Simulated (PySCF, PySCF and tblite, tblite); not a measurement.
**C₃H₁₂BNSi₂: a path driven as rotation about a bond, and NMR exchange**

How fast is rotation about a bond in C₃H₁₂BNSi₂ (`NB([SiH2][SiH3])C1CC1`), and when do the exchanging lines merge?

Programs: PySCF 2.14.0 with density-fitted response routines of our own, and tblite 0.8.0. All values are computed, except where a source is named. Atoms count from 0 throughout.

## 1. The starting structure

19 atoms, charge 0, multiplicity 1; geometry from: force field or distance geometry start.

Bonds of the start (Å): B1–C4 1.60, B1–Si2 1.96, C4–C5 1.51, C4–C6 1.52, C4–H14 1.11, C5–C6 1.52, C5–H15 1.11, C5–H16 1.12, C6–H17 1.11, C6–H18 1.11, N0–B1 1.52, N0–H7 1.04, N0–H8 1.04, Si2–H10 1.47, Si2–H9 1.48, Si2–Si3 2.23, Si3–H11 1.46, Si3–H12 1.48, Si3–H13 1.48.

## 2. GFN2-xTB relaxation, start minimum

Job settings and geometry (Å):

```
{"job": {"xc": "GFN2-xTB", "basis": "xTB", "kind": "relax"}, "charge": 0, "multiplicity": 1}
N      0.447600     0.436700    -2.069800
B     -0.025300    -0.293800    -0.829100
Si     1.275700    -1.343300     0.196600
Si     2.795000     0.054200     1.031800
C     -1.568000    -0.320300    -0.402800
C     -1.878800     0.115000     1.013500
C     -2.179000     1.051700    -0.144800
H     -0.126300     0.087300    -2.862900
H      0.207500     1.445700    -1.942800
H      0.575600    -2.037300     1.295500
H      1.911300    -2.321900    -0.691800
H      3.469700     0.748100    -0.056300
H      2.124600     1.025800     1.923400
H      3.783000    -0.723400     1.814500
H     -2.268700    -1.056800    -0.840500
H     -2.777500    -0.357800     1.471300
H     -1.010500     0.447600     1.639900
H     -3.264100     1.120700    -0.373800
H     -1.501600     1.931000    -0.179600
```

Command:

```sh
> OMP_NUM_THREADS=1 python ens_run.py task.json out
```

The driver reads the study from task.json and runs its stages one after another.

Log:

```text
step      E/eV     max force
  0    -546.03816    1.456
  1    -546.23582    0.993
  2    -546.38951    0.661
  3    -546.41754    0.449
  4    -546.46358    0.345
  5    -546.48114    0.373
  6    -546.50527    0.301
  7    -546.51650    0.195
  8    -546.52549    0.171
  9    -546.53191    0.220
 10    -546.53879    0.207
 11    -546.54506    0.174
 12    -546.55057    0.212
 13    -546.55496    0.227
 14    -546.55900    0.173
 15    -546.56375    0.190
 16    -546.57082    0.254
 17    -546.58275    0.393
 18    -546.59955    0.807
 19    -546.62548    0.980
 20    -546.70625    1.252
 21    -546.69253    2.567
 22    -546.84991    1.293
 23    -546.94349    1.071
 24    -547.05160    1.707
 25    -547.17173    1.736
 26    -547.24584    0.768
 27    -547.31081    1.275
 28    -547.37131    0.550
 29    -547.41055    0.387
 30    -547.44950    0.405
 31    -547.47371    0.434
 32    -547.50269    0.400
 33    -547.51929    0.550
 34    -547.53066    0.363
 35    -547.53799    0.200
 36    -547.54304    0.165
 37    -547.54721    0.192
 38    -547.55427    0.174
 39    -547.55998    0.194
 40    -547.56472    0.177
 41    -547.56953    0.181
 42    -547.57428    0.166
 43    -547.57806    0.149
 44    -547.58041    0.153
 45    -547.58187    0.131
 46    -547.58334    0.104
 47    -547.58504    0.111
 48    -547.58657    0.092
 49    -547.58748    0.053
 50    -547.58792    0.050
 51    -547.58826    0.054
 52    -547.58877    0.062
 53    -547.58946    0.064
 54    -547.59017    0.053
 55    -547.59065    0.041
 56    -547.59090    0.031
 57    -547.59104    0.021
 58    -547.59113    0.021
 59    -547.59120    0.020
 60    -547.59127    0.021
 61    -547.59135    0.022
 62    -547.59142    0.024
 63    -547.59148    0.020
 64    -547.59153    0.018
 65    -547.59156    0.020
 66    -547.59160    0.023
 67    -547.59164    0.026
 68    -547.59170    0.026
 69    -547.59178    0.025
 70    -547.59186    0.031
 71    -547.59192    0.023
 72    -547.59196    0.012
 73    -547.59200    0.015
 74    -547.59206    0.024
 75    -547.59214    0.035
 76    -547.59225    0.031
 77    -547.59234    0.021
 78    -547.59243    0.029
 79    -547.59253    0.029
 80    -547.59268    0.037
 81    -547.59284    0.030
 82    -547.59299    0.031
 83    -547.59316    0.033
 84    -547.59337    0.040
 85    -547.59365    0.055
 86    -547.59395    0.053
 87    -547.59424    0.048
 88    -547.59452    0.051
 89    -547.59477    0.058
 90    -547.59497    0.040
 91    -547.59510    0.025
 92    -547.59520    0.030
 93    -547.59530    0.034
 94    -547.59540    0.034
 95    -547.59550    0.023
 96    -547.59561    0.031
 97    -547.59577    0.039
 98    -547.59599    0.053
 99    -547.59626    0.054
100    -547.59648    0.035
101    -547.59664    0.035
102    -547.59679    0.036
103    -547.59706    0.058
104    -547.59740    0.063
105    -547.59767    0.041
106    -547.59783    0.033
107    -547.59797    0.026
108    -547.59814    0.032
109    -547.59837    0.037
110    -547.59858    0.032
111    -547.59872    0.030
112    -547.59883    0.030
113    -547.59899    0.034
114    -547.59919    0.038
115    -547.59942    0.046
116    -547.59965    0.042
117    -547.59990    0.052
118    -547.60019    0.054
119    -547.60047    0.042
120    -547.60071    0.028
121    -547.60090    0.026
122    -547.60109    0.036
123    -547.60131    0.047
124    -547.60157    0.048
125    -547.60196    0.037
126    -547.60228    0.037
127    -547.60256    0.037
128    -547.60281    0.029
129    -547.60300    0.035
130    -547.60320    0.039
131    -547.60343    0.043
132    -547.60372    0.046
133    -547.60402    0.041
134    -547.60426    0.034
135    -547.60443    0.032
136    -547.60459    0.029
137    -547.60479    0.029
138    -547.60499    0.033
139    -547.60515    0.035
140    -547.60528    0.030
141    -547.60541    0.027
142    -547.60557    0.032
143    -547.60575    0.030
144    -547.60584    0.021
145    -547.60590    0.018
146    -547.60595    0.019
147    -547.60600    0.019
148    -547.60605    0.016
149    -547.60608    0.015
150    -547.60611    0.014
151    -547.60614    0.013
152    -547.60618    0.013
153    -547.60620    0.011
154    -547.60622    0.010
155    -547.60624    0.010
156    -547.60626    0.013
157    -547.60629    0.016
158    -547.60633    0.014
159    -547.60636    0.012
160    -547.60638    0.012
161    -547.60641    0.014
162    -547.60646    0.018
163    -547.60651    0.020
164    -547.60657    0.021
165    -547.60664    0.023
166    -547.60673    0.031
167    -547.60688    0.035
168    -547.60709    0.042
169    -547.60735    0.043
170    -547.60769    0.048
171    -547.60816    0.063
172    -547.60891    0.084
173    -547.61006    0.094
174    -547.61157    0.101
175    -547.61280    0.108
176    -547.60384    0.347
177    -547.61485    0.088
178    -547.61590    0.081
179    -547.61605    0.277
180    -547.62008    0.079
181    -547.62238    0.088
182    -547.62250    0.306
183    -547.62870    0.163
184    -547.63233    0.119
185    -547.63704    0.365
186    -547.64373    0.149
187    -547.64915    0.120
188    -547.65102    0.393
189    -547.65741    0.132
190    -547.66044    0.133
191    -547.65823    0.460
192    -547.66881    0.126
193    -547.67291    0.116
194    -547.67935    0.367
195    -547.68656    0.130
196    -547.69052    0.121
197    -547.69329    0.293
198    -547.69917    0.131
199    -547.70084    0.077
200    -547.70288    0.140
201    -547.70412    0.105
202    -547.70579    0.075
203    -547.70687    0.088
204    -547.70810    0.082
205    -547.70904    0.067
206    -547.70983    0.058
207    -547.71047    0.059
208    -547.71099    0.062
209    -547.71161    0.059
210    -547.71218    0.050
211    -547.71267    0.062
212    -547.71308    0.051
213    -547.71343    0.038
214    -547.71372    0.030
215    -547.71396    0.044
216    -547.71421    0.050
217    -547.71446    0.042
218    -547.71469    0.032
219    -547.71491    0.035
220    -547.71514    0.036
221    -547.71537    0.038
222    -547.71559    0.031
223    -547.71573    0.024
224    -547.71585    0.026
225    -547.71599    0.026
226    -547.71618    0.038
227    -547.71642    0.043
228    -547.71664    0.031
229    -547.71683    0.029
230    -547.71701    0.031
231    -547.71722    0.049
232    -547.71751    0.052
233    -547.71780    0.039
234    -547.71801    0.042
235    -547.71825    0.036
236    -547.71847    0.030
237    -547.71870    0.032
238    -547.71893    0.034
239    -547.71931    0.038
240    -547.71977    0.048
241    -547.72023    0.054
242    -547.72032    0.086
243    -547.72080    0.048
244    -547.72106    0.033
245    -547.72134    0.028
246    -547.72181    0.045
247    -547.72205    0.045
248    -547.72226    0.038
249    -547.72239    0.020
250    -547.72250    0.023
251    -547.72266    0.026
252    -547.72281    0.034
253    -547.72291    0.027
254    -547.72300    0.023
255    -547.72306    0.022
256    -547.72311    0.017
257    -547.72316    0.019
258    -547.72320    0.017
259    -547.72325    0.015
260    -547.72328    0.013
261    -547.72330    0.013
262    -547.72332    0.009
263    -547.72333    0.008
264    -547.72334    0.006
265    -547.72335    0.007
266    -547.72336    0.009
267    -547.72337    0.010
268    -547.72338    0.008
269    -547.72339    0.005
270    -547.72339    0.004
271    -547.72340    0.004
272    -547.72340    0.002
```

Relaxing gained 1.685 eV and moved the atoms by 1.19 Å on average (rms).

## 3. Relaxed scan, rotation

Job settings and geometry (Å):

```
{"job": {"xc": "GFN2-xTB", "basis": "xTB", "coordinate": [["t", [2, 1, 0, 7], 0.25], ["t", [2, 1, 0, 8], 0.25], ["t", [4, 1, 0, 7], 0.25], ["t", [4, 1, 0, 8], 0.25]], "kind": "drive"}, "charge": 0, "multiplicity": 1}
N     -0.142964    -0.565954    -2.467331
B     -0.234582    -0.462213    -1.087352
Si     1.235914    -1.122536     0.036197
Si     2.472116     0.511226     1.123047
C     -1.511995     0.233488    -0.507138
C     -2.070342    -0.145157     0.846805
C     -1.413282     1.177085     0.672914
H      0.628954    -0.996179    -2.949623
H     -0.848527    -0.226763    -3.103219
H      0.815594    -2.096366     1.069145
H      2.198510    -1.931596    -0.752420
H      2.436481     1.798766     0.414004
H      1.977863     0.804608     2.473426
H      3.892975     0.194103     1.285683
H     -2.276556     0.521425    -1.226938
H     -3.143967    -0.177091     0.963156
H     -1.551561    -0.902997     1.414352
H     -2.031248     2.063310     0.665178
H     -0.443186     1.332093     1.122653
```

Log:

```text
point  coordinate     E/eV
  0    -75.000     -547.67364
  1    -60.800     -547.53244
  2    -46.300     -547.31411
  3    -31.300     -547.05105
  4    -15.500     -546.82519
  5      0.900     -546.73058
  6     17.300     -546.81324
  7     33.200     -547.04382
  8     48.200     -547.31201
  9     62.600     -547.53285
 10     76.800     -547.67334
 11     90.900     -547.71960
```

The highest point is number 5, 21.7 kcal/mol above the first.

## 4. Nudged elastic band, leg 1

The job, as its differences from that of step 3:

```diff
@@ -1,2 +1,2 @@
-{"job": {"xc": "GFN2-xTB", "basis": "xTB", "coordinate": [["t", [2, 1, 0, 7], 0.25], ["t", [2, 1, 0, 8], 0.25], ["t", [4, 1, 0, 7], 0.25], ["t", [4, 1, 0, 8], 0.25]], "kind": "drive"}, "charge": 0, "multiplicity": 1}
+{"job": {"xc": "GFN2-xTB", "basis": "xTB", "kind": "neb"}, "charge": 0, "multiplicity": 1}
 N     -0.142964    -0.565954    -2.467331
```

Log:

```text
image   E - E0 / eV
  0       0.0000
  1       0.1698
  2       0.7311
  3       0.9920
  4       0.5791
  5       0.1104
  6       0.0000
```

The highest point is number 3, 22.9 kcal/mol above the first.

## 5. Saddle search, leg 1

Job settings and geometry (Å):

```
{"job": {"xc": "GFN2-xTB", "basis": "xTB", "kind": "saddle"}, "charge": 0, "multiplicity": 1}
N      0.071834    -0.588478    -2.506317
B     -0.174343    -0.511925    -1.058586
Si     1.273811    -1.162906     0.096357
Si     2.467499     0.571262     1.081709
C     -1.480313     0.149739    -0.524982
C     -2.073759    -0.218972     0.822513
C     -1.416768     1.098442     0.663556
H     -0.638429    -1.110535    -3.005921
H      0.107872     0.321855    -2.949823
H      0.834133    -2.032240     1.212574
H      2.237275    -2.026645    -0.607157
H      2.348686     1.825496     0.322844
H      1.977145     0.902003     2.425819
H      3.902839     0.328872     1.230314
H     -2.230559     0.440452    -1.259830
H     -3.150629    -0.254425     0.900574
H     -1.567499    -0.975757     1.402105
H     -2.031744     1.985644     0.621301
H     -0.457050     1.258118     1.132949
```

Log:

```text
step      E/eV     max force
  0    -546.73138   0.0180
  1    -546.73487   0.0313
  2    -546.73700   0.0419
  3    -546.73898   0.0330
  4    -546.74059   0.0541
  5    -546.74122   0.0680
  6    -546.74260   0.0640
  7    -546.74335   0.0340
  8    -546.74359   0.0642
  9    -546.74389   0.0156
 10    -546.74367   0.0757
 11    -546.74406   0.0133
 12    -546.74417   0.0291
 13    -546.74434   0.0241
 14    -546.74434   0.0566
 15    -546.74445   0.0070
 16    -546.74458   0.0085
 17    -546.74469   0.0263
 18    -546.74464   0.0054
 19    -546.74472   0.0076
 20    -546.74479   0.0085
 21    -546.74488   0.0054
 22    -546.74498   0.0099
 23    -546.74508   0.0135
 24    -546.74519   0.0135
 25    -546.74530   0.0121
 26    -546.74544   0.0150
 27    -546.74556   0.0252
 28    -546.74569   0.0194
 29    -546.74569   0.0495
 30    -546.74578   0.0054
 31    -546.74588   0.0064
 32    -546.74595   0.0184
 33    -546.74603   0.0201
 34    -546.74611   0.0179
 35    -546.74618   0.0213
 36    -546.74627   0.0092
 37    -546.74630   0.0132
 38    -546.74634   0.0103
 39    -546.74636   0.0078
 40    -546.74638   0.0070
 41    -546.74639   0.0054
 42    -546.74640   0.0024
lowest wavenumbers (cm-1): -560.2 28.3 35.4 67.6 73.3 141.0
```

Point group C1; 1 imaginary mode, 560i cm⁻¹, carried by H8, H7. It was not shown to link both ends.

## 6. Saddle search, leg 1

Job settings and geometry (Å):

```
{"job": {"xc": "GFN2-xTB", "basis": "xTB", "kind": "saddle"}, "charge": 0, "multiplicity": 1}
N      0.074934    -0.590766    -2.506253
B     -0.174430    -0.509433    -1.059003
Si     1.271492    -1.164354     0.096074
Si     2.460994     0.570762     1.085765
C     -1.480874     0.153268    -0.526230
C     -2.066837    -0.213537     0.825891
C     -1.419075     1.107407     0.657797
H     -0.627329    -1.129826    -2.998471
H      0.093206     0.315573    -2.959879
H      0.848300    -2.044554     1.209924
H      2.238493    -2.014201    -0.618551
H      2.349654     1.828377     0.332122
H      1.968203     0.895302     2.429939
H      3.894409     0.321918     1.236861
H     -2.233630     0.438203    -1.260747
H     -3.142628    -0.258112     0.911522
H     -1.555205    -0.967740     1.404373
H     -2.041129     1.990058     0.615402
H     -0.458547     1.271653     1.123463
```

Log:

```text
step      E/eV     max force
  0    -546.73058   0.0270
  1    -546.73429   0.0330
  2    -546.73651   0.0401
  3    -546.73858   0.0403
  4    -546.74041   0.0432
  5    -546.74183   0.0499
  6    -546.74300   0.0365
  7    -546.74356   0.0403
  8    -546.74350   0.0930
  9    -546.74381   0.0213
 10    -546.74395   0.0284
 11    -546.74414   0.0228
 12    -546.74428   0.0403
 13    -546.74426   0.0332
 14    -546.74366   0.1198
 15    -546.74435   0.0241
 16    -546.74455   0.0239
 17    -546.74469   0.0408
 18    -546.74489   0.0163
 19    -546.74445   0.1100
 20    -546.74502   0.0172
 21    -546.74515   0.0037
lowest wavenumbers (cm-1): -560.9 19.7 36.0 68.2 72.1 141.4
```

Point group C1; 1 imaginary mode, 561i cm⁻¹, carried by H8, H7. It was not shown to link both ends.

## 7. Saddle search, other pyramid

Job settings and geometry (Å):

```
{"job": {"xc": "GFN2-xTB", "basis": "xTB", "kind": "saddle"}, "charge": 0, "multiplicity": 1}
N      0.204714    -0.282026    -2.372444
B     -0.167773    -0.359024    -0.951123
Si     1.214408    -1.058212     0.249291
Si     2.770037     0.591754     0.753607
C     -1.538203     0.197813    -0.465701
C     -2.287040    -0.469620     0.675927
C     -1.653438     0.848914     0.903211
H      1.049565     0.253751    -2.533409
H      0.373651    -1.191935    -2.785725
H      0.728425    -1.580065     1.548994
H      1.948404    -2.216011    -0.290910
H      3.361809     1.198211    -0.442993
H      2.173015     1.711555     1.496296
H      3.892701     0.134744     1.575291
H     -2.198127     0.639940    -1.211397
H     -3.363071    -0.525051     0.600935
H     -1.834996    -1.339230     1.128369
H     -2.283221     1.722301     0.988044
H     -0.764194     0.891051     1.515012
```

Log:

```text
step      E/eV     max force
  0    -546.68577   0.4900
  1    -546.71273   0.2020
  2    -546.71806   0.0750
  3    -546.71819   0.0665
  4    -546.71845   0.0124
  5    -546.71855   0.0246
  6    -546.71849   0.0516
  7    -546.71861   0.0127
  8    -546.71866   0.0214
  9    -546.71869   0.0014
lowest wavenumbers (cm-1): -563.0 19.8 37.4 68.7 71.4 142.7
```

Point group C1; 1 imaginary mode, 563i cm⁻¹, carried by H7, H8. It was not shown to link both ends.

## 8. Shieldings, start: PBE0/pcSseg-1

Job settings and geometry (Å):

```
{"job": {"kind": "nmr", "xc": "PBE0", "basis": "pcSseg-1", "pop": false}, "charge": 0, "multiplicity": 1}
N     -0.142964    -0.565954    -2.467331
B     -0.234582    -0.462213    -1.087352
Si     1.235914    -1.122536     0.036197
Si     2.472116     0.511226     1.123047
C     -1.511995     0.233488    -0.507138
C     -2.070342    -0.145157     0.846805
C     -1.413282     1.177085     0.672914
H      0.628954    -0.996179    -2.949623
H     -0.848527    -0.226763    -3.103219
H      0.815594    -2.096366     1.069145
H      2.198510    -1.931596    -0.752420
H      2.436481     1.798766     0.414004
H      1.977863     0.804608     2.473426
H      3.892975     0.194103     1.285683
H     -2.276556     0.521425    -1.226938
H     -3.143967    -0.177091     0.963156
H     -1.551561    -0.902997     1.414352
H     -2.031248     2.063310     0.665178
H     -0.443186     1.332093     1.122653
```

Log:

```text
coarse grid: 16096 points
cycle   1  E = -779.5136870078  dE =  5.980e-01  |g| = 4.337e-01  |ddm| = 3.774e+00
cycle   2  E = -779.5035263913  dE =  1.016e-02  |g| = 4.955e-01  |ddm| = 8.277e-01
cycle   3  E = -779.5632583638  dE = -5.973e-02  |g| = 4.886e-02  |ddm| = 4.878e-01
cycle   4  E = -779.5637096854  dE = -4.513e-04  |g| = 2.391e-02  |ddm| = 5.678e-02
cycle   5  E = -779.5638335672  dE = -1.239e-04  |g| = 7.222e-03  |ddm| = 2.234e-02
cycle   6  E = -779.5638453700  dE = -1.180e-05  |g| = 1.781e-03  |ddm| = 8.505e-03
cycle   7  E = -779.5638461233  dE = -7.533e-07  |g| = 3.266e-04  |ddm| = 1.721e-03
final grid: 144144 points
cycle   8  E = -779.5993640614  dE = -4.035e-05  |g| = 8.770e-03  |ddm| = 3.264e-02
cycle   9  E = -779.5993546276  dE =  9.434e-06  |g| = 1.096e-02  |ddm| = 1.620e-02
cycle  10  E = -779.5993825994  dE = -2.797e-05  |g| = 6.939e-04  |ddm| = 8.616e-03
cycle  11  E = -779.5993826890  dE = -8.958e-08  |g| = 3.276e-04  |ddm| = 7.354e-04
cycle  12  E = -779.5993827131  dE = -2.409e-08  |g| = 5.857e-05  |ddm| = 3.147e-04
cycle  13  E = -779.5993827138  dE = -7.719e-10  |g| = 1.833e-05  |ddm| = 7.646e-05
converged SCF energy = -779.5993827138

GIAO shielding tensors (ppm)
atom      isotropic    diamagn.    paramagn.     s11        s22        s33       span
  0 N      140.211     315.229    -175.018     39.341    184.730    196.563    157.223
  1 B       52.051     195.677    -143.625     11.199     30.868    114.088    102.889
  2 Si     482.480     882.129    -399.649    444.902    499.839    502.700     57.798
  3 Si     468.318     879.997    -411.680    454.649    465.575    484.728     30.079
  4 C      174.611     254.487     -79.876    129.752    165.985    228.096     98.343
  5 C      179.373     254.563     -75.190    149.886    176.092    212.141     62.255
  6 C      178.935     251.860     -72.925    149.043    175.684    212.079     63.036
  7 H       27.182      30.580      -3.398     21.652     25.134     34.760     13.108
  8 H       26.869      30.696      -3.828     22.277     24.419     33.909     11.631
  9 H       28.465      29.534      -1.069     24.851     27.150     33.394      8.543
 10 H       28.775      30.121      -1.346     24.908     26.630     34.787      9.879
 11 H       28.404      29.636      -1.231     24.833     27.223     33.158      8.325
 12 H       28.308      29.338      -1.031     24.691     26.983     33.249      8.558
 13 H       28.287      28.858      -0.570     24.431     25.547     34.883     10.452
 14 H       31.686      33.094      -1.409     24.895     29.215     40.947     16.052
 15 H       30.981      30.746       0.235     24.851     26.538     41.554     16.704
 16 H       31.212      32.815      -1.604     24.273     29.770     39.591     15.318
 17 H       30.931      30.754       0.177     24.775     26.630     41.387     16.612
 18 H       31.412      33.254      -1.842     23.837     28.995     41.404     17.566
```

Run time: 22 s. Hardware: 1 thread of Arm Neoverse V2, shared host; peak memory 0.87 GiB.

In short: HOMO -7.83 eV, LUMO -0.37 eV; dipole 2.73 D.

[end of part 1 of 2]
